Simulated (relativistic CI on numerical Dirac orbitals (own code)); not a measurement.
**Fl³⁺: one ion under different settings**

Aim: see what numerical and physical settings do to the SCF, the total energy and the lowest levels of Fl³⁺.

The numbers are computed with relativistic CI on numerical Dirac orbitals (own code) version 3 (Dirac-Coulomb-Breit CI, KLI orbitals optimised for each configuration, model QED (radiative potential, 1s self-energy scaled to tabulated hydrogen-like ionisation energies), numerical settings as typed), except any that are marked as measured or tabulated.

## Step 1: The system

- ion: Fl³⁺ (Fl IV)
- nuclear charge: 114
- electrons: 111
- isotope: A = 290

## Step 2: Usual settings

Settings of the run:

```ini
atom Fl  Z=114  charge=3  electrons=111
nucleus A=290  rms_radius_fm=6.1036
hamiltonian dirac-coulomb  breit=on  qed=on  c_scale=1
orbitals kli  potential=per-configuration
slater_scale 1
correlation none
mixing on
grid step=0.0125 r_max=80.9
scf mixing=0.4 start=green max_iterations=150 tolerance=2e-08 node_fill=0.05
configurations
  [Rn] 5f14 6d10 7s
  [Rn] 5f14 6d9 7s2
  [Rn] 5f14 6d10 7p
end
```

Run with:

```sh
$ python run_levels.py task.json out
```

task.json lists these runs, among others, and the program works through them in turn.

The program writes no log. Results of the run, from its result record (rounded, main fields):

```text
{
  "status": "converged",
  "levels [i, E_cm, J2, conf, term, w_term, w_jj]": [
    [0, 0, 1, "6d10 7s", "2S", 1, 1],
    [1, 21096.106, 5, "6d9 7s2", "2D", 1, 1],
    [2, 53637.301, 3, "6d9 7s2", "2D", 1, 1],
    [3, 84641.483, 1, "6d10 7p", "2P*", 1, 1],
    [4, 141253.31, 3, "6d10 7p", "2P*", 1, 1]
  ],
  "total_energy [Ha]": -49567.416631,
  "n_levels_all": 5,
  "overlap": 3.28787e-11,
  "scf_iterations": [13, 16, 13],
  "orbital_energies [Ha]": {"1s": -7376.6, "2s": -1512.4, "2p1/2": -1477.14, "2p3/2": -1036.83, "3s": -407.789, "3p1/2": -389.75, "3p3/2": -283.036, "3d3/2": -254.094, "3d5/2": -236.299, "4s": -118.47, "4p1/2": -109.464, "4p3/2": -78.8484, "4d3/2": -64.7362, "4d5/2": -59.885, "4f5/2": -41.4269, "4f7/2": -39.9929, "5s": -32.0518, "5p1/2": -27.9687, "5p3/2": -19.1695, "5d3/2": -13.1911, "5d5/2": -11.963, "5f5/2": -4.87907, "5f7/2": -4.61234, "6s": -7.06964, "6p1/2": -5.55905, "6p3/2": -3.64241, "6d3/2": -1.88715, "6d5/2": -1.7216, "7s": -1.66036},
  "configurations [conf, odd, states, E_av_Ha, breit_Ha, qed_Ha]": [
    ["6d10 7s", 0, 2, -49713.82951, 85.67, 60.74],
    ["6d9 7s2", 0, 10, -49713.6799, 85.68, 60.74],
    ["6d10 7p", 1, 6, -49713.26864, 85.67, 60.74]
  ],
  "scf_steps of the first configuration [iteration, E_Ha, residual, outer_eigenvalue_Ha]": [
    [1, -49622.2689, 3.76, -3.071],
    [2, -49703.30287, 1.71, -1.986],
    [3, -49712.6075, 0.556, -1.681],
    [4, -49713.76731, 0.163, -1.703],
    [5, -49713.82361, 0.0316, -1.667],
    [6, -49713.82567, 0.0143, -1.656],
    [7, -49713.82905, 0.00155, -1.66],
    [8, -49713.82968, 0.00103, -1.661],
    [9, -49713.82954, 0.000153, -1.66],
    [10, -49713.82951, 4.34e-06, -1.66],
    [11, -49713.82951, 1.41e-07, -1.66],
    [12, -49713.82951, 7.87e-08, -1.66],
    [13, -49713.82951, 1.58e-09, -1.66]
  ]
}
```

It took 0.89 s on 1 thread, shared host.

## Step 3: Grid step 0.03, speed-of-light factor 1.25

Settings of the run:

```ini
atom Fl  Z=114  charge=3  electrons=111
nucleus A=290  rms_radius_fm=6.1036
hamiltonian dirac-coulomb  breit=on  qed=on  c_scale=1.25
orbitals kli  potential=per-configuration
slater_scale 1
correlation none
mixing on
grid step=0.03 r_max=80.9
scf mixing=0.4 start=green max_iterations=150 tolerance=2e-08 node_fill=0.05
configurations
  [Rn] 5f14 6d10 7s
  [Rn] 5f14 6d9 7s2
  [Rn] 5f14 6d10 7p
end
```

From the record:

```text
{
  "status": "converged",
  "levels [i, E_cm, J2, conf, term, w_term]": [
    [0, 0, 1, "6d10 7s", "2S", 1],
    [1, 66997.485, 1, "6d10 7p", "2P*", 1],
    [2, 88949.112, 5, "6d9 7s2", "2D", 1],
    [3, 91874.451, 3, "6d10 7p", "2P*", 1],
    [4, 111544.71, 3, "6d9 7s2", "2D", 1]
  ],
  "total_energy [Ha]": -46307.428184,
  "n_levels_all": 5,
  "overlap": 1.73018e-08,
  "scf_iterations": [13, 13, 12],
  "orbital_energies [Ha]": {"1s": -6605.43, "2s": -1283.09, "2p1/2": -1248.56, "2p3/2": -1031.62, "3s": -347.93, "3p1/2": -331.075, "3p3/2": -278.885, "3d3/2": -251.113, "3d5/2": -239.928, "4s": -100.857, "4p1/2": -92.625, "4p3/2": -77.6433, "4d3/2": -63.9916, "4d5/2": -60.9554, "4f5/2": -42.5847, "4f7/2": -41.6401, "5s": -26.8229, "5p1/2": -23.1628, "5p3/2": -18.8789, "5d3/2": -13.06, "5d5/2": -12.2885, "5f5/2": -5.16011, "5f7/2": -4.9804, "6s": -5.77978, "6p1/2": -4.48273, "6p3/2": -3.57931, "6d3/2": -1.8556, "6d5/2": -1.74906, "7s": -1.4143},
  "configurations [conf, odd, states, E_av_Ha, breit_Ha, qed_Ha]": [
    ["6d10 7s", 0, 2, -46395.21479, 48.62, 39.16],
    ["6d9 7s2", 0, 10, -46394.77102, 48.63, 39.16],
    ["6d10 7p", 1, 6, -46394.83286, 48.62, 39.16]
  ],
  "scf_steps of the first configuration [iteration, E_Ha, residual, outer_eigenvalue_Ha]": [
    [1, -46340.22619, 2.79, -2.513],
    [2, -46389.74768, 1.14, -1.702],
    [3, -46394.67313, 0.372, -1.45],
    [4, -46395.19038, 0.12, -1.446],
    [5, -46395.21416, 0.0199, -1.419],
    [6, -46395.21302, 0.00772, -1.413],
    [7, -46395.21579, 0.00565, -1.416],
    [8, -46395.21489, 0.000656, -1.415],
    [9, -46395.2148, 6.8e-05, -1.414],
    [10, -46395.21479, 2.05e-06, -1.414],
    [11, -46395.21479, 3.72e-07, -1.414],
    [12, -46395.21479, 2.2e-08, -1.414],
    [13, -46395.21479, 1.62e-09, -1.414]
  ]
}
```

Wall time 0.38 s (1 thread, shared host).

A changed speed of light describes a fictitious ion. The QED potentials keep the true α.

## Step 4: Slater scale 0.5

Settings of the run:

```ini
atom Fl  Z=114  charge=3  electrons=111
nucleus A=290  rms_radius_fm=6.1036
hamiltonian dirac-coulomb  breit=on  qed=on  c_scale=1
orbitals kli  potential=per-configuration
slater_scale 0.5
correlation none
mixing on
grid step=0.0125 r_max=80.9
scf mixing=0.4 start=green max_iterations=150 tolerance=2e-08 node_fill=0.05
configurations
  [Rn] 5f14 6d10 7s
  [Rn] 5f14 6d9 7s2
  [Rn] 5f14 6d10 7p
end
```

From the record:

```text
{
  "status": "converged",
  "levels [i, E_cm, J2, conf, term, w_term]": [
    [0, 0, 1, "6d10 7s", "2S", 1],
    [1, 21293.517, 5, "6d9 7s2", "2D", 1],
    [2, 53341.185, 3, "6d9 7s2", "2D", 1],
    [3, 84641.483, 1, "6d10 7p", "2P*", 1],
    [4, 141253.31, 3, "6d10 7p", "2P*", 1]
  ],
  "total_energy [Ha]": -49567.416631,
  "n_levels_all": 5,
  "overlap": 3.28787e-11,
  "scf_iterations": [13, 16, 13],
  "orbital_energies [Ha]": {"1s": -7376.6, "2s": -1512.4, "2p1/2": -1477.14, "2p3/2": -1036.83, "3s": -407.789, "3p1/2": -389.75, "3p3/2": -283.036, "3d3/2": -254.094, "3d5/2": -236.299, "4s": -118.47, "4p1/2": -109.464, "4p3/2": -78.8484, "4d3/2": -64.7362, "4d5/2": -59.885, "4f5/2": -41.4269, "4f7/2": -39.9929, "5s": -32.0518, "5p1/2": -27.9687, "5p3/2": -19.1695, "5d3/2": -13.1911, "5d5/2": -11.963, "5f5/2": -4.87907, "5f7/2": -4.61234, "6s": -7.06964, "6p1/2": -5.55905, "6p3/2": -3.64241, "6d3/2": -1.88715, "6d5/2": -1.7216, "7s": -1.66036},
  "configurations [conf, odd, states, E_av_Ha, breit_Ha, qed_Ha]": [
    ["6d10 7s", 0, 2, -49713.82951, 85.67, 60.74],
    ["6d9 7s2", 0, 10, -49713.6799, 85.68, 60.74],
    ["6d10 7p", 1, 6, -49713.26864, 85.67, 60.74]
  ],
  "scf_steps of the first configuration [iteration, E_Ha, residual, outer_eigenvalue_Ha]": [
    [1, -49622.2689, 3.76, -3.071],
    [2, -49703.30287, 1.71, -1.986],
    [3, -49712.6075, 0.556, -1.681],
    [4, -49713.76731, 0.163, -1.703],
    [5, -49713.82361, 0.0316, -1.667],
    [6, -49713.82567, 0.0143, -1.656],
    [7, -49713.82905, 0.00155, -1.66],
    [8, -49713.82968, 0.00103, -1.661],
    [9, -49713.82954, 0.000153, -1.66],
    [10, -49713.82951, 4.34e-06, -1.66],
    [11, -49713.82951, 1.41e-07, -1.66],
    [12, -49713.82951, 7.87e-08, -1.66],
    [13, -49713.82951, 1.58e-09, -1.66]
  ]
}
```

Run time: 0.85 s. Hardware: 1 thread, shared host.

## Step 5: Iteration limit 30

Settings of the run:

```ini
atom Fl  Z=114  charge=3  electrons=111
nucleus A=290  rms_radius_fm=6.1036
hamiltonian dirac-coulomb  breit=on  qed=on  c_scale=1
orbitals kli  potential=per-configuration
slater_scale 1
correlation none
mixing on
grid step=0.0125 r_max=80.9
scf mixing=0.4 start=green max_iterations=30 tolerance=2e-08 node_fill=0.05
configurations
  [Rn] 5f14 6d10 7s
  [Rn] 5f14 6d9 7s2
  [Rn] 5f14 6d10 7p
end
```

From the record:

```text
{
  "status": "converged",
  "levels [i, E_cm, J2, conf, term, w_term]": [
    [0, 0, 1, "6d10 7s", "2S", 1],
    [1, 21096.106, 5, "6d9 7s2", "2D", 1],
    [2, 53637.301, 3, "6d9 7s2", "2D", 1],
    [3, 84641.483, 1, "6d10 7p", "2P*", 1],
    [4, 141253.31, 3, "6d10 7p", "2P*", 1]
  ],
  "total_energy [Ha]": -49567.416631,
  "n_levels_all": 5,
  "overlap": 3.28787e-11,
  "scf_iterations": [13, 16, 13],
  "orbital_energies [Ha]": {"1s": -7376.6, "2s": -1512.4, "2p1/2": -1477.14, "2p3/2": -1036.83, "3s": -407.789, "3p1/2": -389.75, "3p3/2": -283.036, "3d3/2": -254.094, "3d5/2": -236.299, "4s": -118.47, "4p1/2": -109.464, "4p3/2": -78.8484, "4d3/2": -64.7362, "4d5/2": -59.885, "4f5/2": -41.4269, "4f7/2": -39.9929, "5s": -32.0518, "5p1/2": -27.9687, "5p3/2": -19.1695, "5d3/2": -13.1911, "5d5/2": -11.963, "5f5/2": -4.87907, "5f7/2": -4.61234, "6s": -7.06964, "6p1/2": -5.55905, "6p3/2": -3.64241, "6d3/2": -1.88715, "6d5/2": -1.7216, "7s": -1.66036},
  "configurations [conf, odd, states, E_av_Ha, breit_Ha, qed_Ha]": [
    ["6d10 7s", 0, 2, -49713.82951, 85.67, 60.74],
    ["6d9 7s2", 0, 10, -49713.6799, 85.68, 60.74],
    ["6d10 7p", 1, 6, -49713.26864, 85.67, 60.74]
  ],
  "scf_steps of the first configuration [iteration, E_Ha, residual, outer_eigenvalue_Ha]": [
    [1, -49622.2689, 3.76, -3.071],
    [2, -49703.30287, 1.71, -1.986],
    [3, -49712.6075, 0.556, -1.681],
    [4, -49713.76731, 0.163, -1.703],
    [5, -49713.82361, 0.0316, -1.667],
    [6, -49713.82567, 0.0143, -1.656],
    [7, -49713.82905, 0.00155, -1.66],
    [8, -49713.82968, 0.00103, -1.661],
    [9, -49713.82954, 0.000153, -1.66],
    [10, -49713.82951, 4.34e-06, -1.66],
    [11, -49713.82951, 1.41e-07, -1.66],
    [12, -49713.82951, 7.87e-08, -1.66],
    [13, -49713.82951, 1.58e-09, -1.66]
  ]
}
```

Wall time 0.75 s (1 thread, shared host).

## Step 6: Breit term off

Settings of the run:

```ini
atom Fl  Z=114  charge=3  electrons=111
nucleus A=290  rms_radius_fm=6.1036
hamiltonian dirac-coulomb  breit=off  qed=on  c_scale=1
orbitals kli  potential=per-configuration
slater_scale 1
correlation none
mixing on
grid step=0.0125 r_max=80.9
scf mixing=0.4 start=green max_iterations=150 tolerance=2e-08 node_fill=0.05
configurations
  [Rn] 5f14 6d10 7s
  [Rn] 5f14 6d9 7s2
  [Rn] 5f14 6d10 7p
end
```

From the record:

```text
{
  "status": "converged",
  "levels [i, E_cm, J2, conf, term, w_term]": [
    [0, 0, 1, "6d10 7s", "2S", 1],
    [1, 20362.283, 5, "6d9 7s2", "2D", 1],
    [2, 53604.964, 3, "6d9 7s2", "2D", 1],
    [3, 84169.971, 1, "6d10 7p", "2P*", 1],
    [4, 141657.26, 3, "6d10 7p", "2P*", 1]
  ],
  "total_energy [Ha]": -49653.089696,
  "n_levels_all": 5,
  "overlap": 3.28787e-11,
  "scf_iterations": [13, 16, 13],
  "orbital_energies [Ha]": {"1s": -7376.6, "2s": -1512.4, "2p1/2": -1477.14, "2p3/2": -1036.83, "3s": -407.789, "3p1/2": -389.75, "3p3/2": -283.036, "3d3/2": -254.094, "3d5/2": -236.299, "4s": -118.47, "4p1/2": -109.464, "4p3/2": -78.8484, "4d3/2": -64.7362, "4d5/2": -59.885, "4f5/2": -41.4269, "4f7/2": -39.9929, "5s": -32.0518, "5p1/2": -27.9687, "5p3/2": -19.1695, "5d3/2": -13.1911, "5d5/2": -11.963, "5f5/2": -4.87907, "5f7/2": -4.61234, "6s": -7.06964, "6p1/2": -5.55905, "6p3/2": -3.64241, "6d3/2": -1.88715, "6d5/2": -1.7216, "7s": -1.66036},
  "configurations [conf, odd, states, E_av_Ha, breit_Ha, qed_Ha]": [
    ["6d10 7s", 0, 2, -49713.82951, 0, 60.74],
    ["6d9 7s2", 0, 10, -49713.6799, 0, 60.74],
    ["6d10 7p", 1, 6, -49713.26864, 0, 60.74]
  ],
  "scf_steps of the first configuration [iteration, E_Ha, residual, outer_eigenvalue_Ha]": [
    [1, -49622.2689, 3.76, -3.071],
    [2, -49703.30287, 1.71, -1.986],
    [3, -49712.6075, 0.556, -1.681],
    [4, -49713.76731, 0.163, -1.703],
    [5, -49713.82361, 0.0316, -1.667],
    [6, -49713.82567, 0.0143, -1.656],
    [7, -49713.82905, 0.00155, -1.66],
    [8, -49713.82968, 0.00103, -1.661],
    [9, -49713.82954, 0.000153, -1.66],
    [10, -49713.82951, 4.34e-06, -1.66],
    [11, -49713.82951, 1.41e-07, -1.66],
    [12, -49713.82951, 7.87e-08, -1.66],
    [13, -49713.82951, 1.58e-09, -1.66]
  ]
}
```

It took 0.58 s on 1 thread, shared host.

## Step 7: The runs side by side

| setting | total energy less usual (Ha) | largest shift of a level among the lowest eight of both runs, same label and place (cm⁻¹) | SCF iterations | time | lowest level | kind of change |
| --- | --- | --- | --- | --- | --- | --- |
| usual | 0 | 0 | 42 | 0.89 s | 7s 2S1/2 | - |
| grid step 0.03, speed-of-light factor 1.25 | 3.26e+03 | 67900 | 38 | 0.38 s | 7s 2S1/2 | unphysical constant |
| Slater scale 0.5 | 0 | 296 | 42 | 0.85 s | 7s 2S1/2 | model term |
| iteration limit 30 | 0 | 0 | 42 | 0.75 s | 7s 2S1/2 | numerical |
| Breit term off | -85.7 | 734 | 42 | 0.58 s | 7s 2S1/2 | model term |

## Step 8: Summary of results

```
                    quantity           value
lowest level, usual settings        7s 2S1/2
                total energy  -49567.4166 Ha
            first excitation      21096 cm⁻¹
```

Among the runs whose levels can be followed, they move most under «grid step 0.03, speed-of-light factor 1.25» (unphysical constant), by up to 67900 cm⁻¹. No visible change in the result comes from «iteration limit 30». Only the listed configurations are in the model. In a near-neutral ion this small CI can misplace whole configurations by 10,000 cm⁻¹ or more, above all where the count of f electrons changes. The first configuration was taken from a lighter ion with as many electrons.
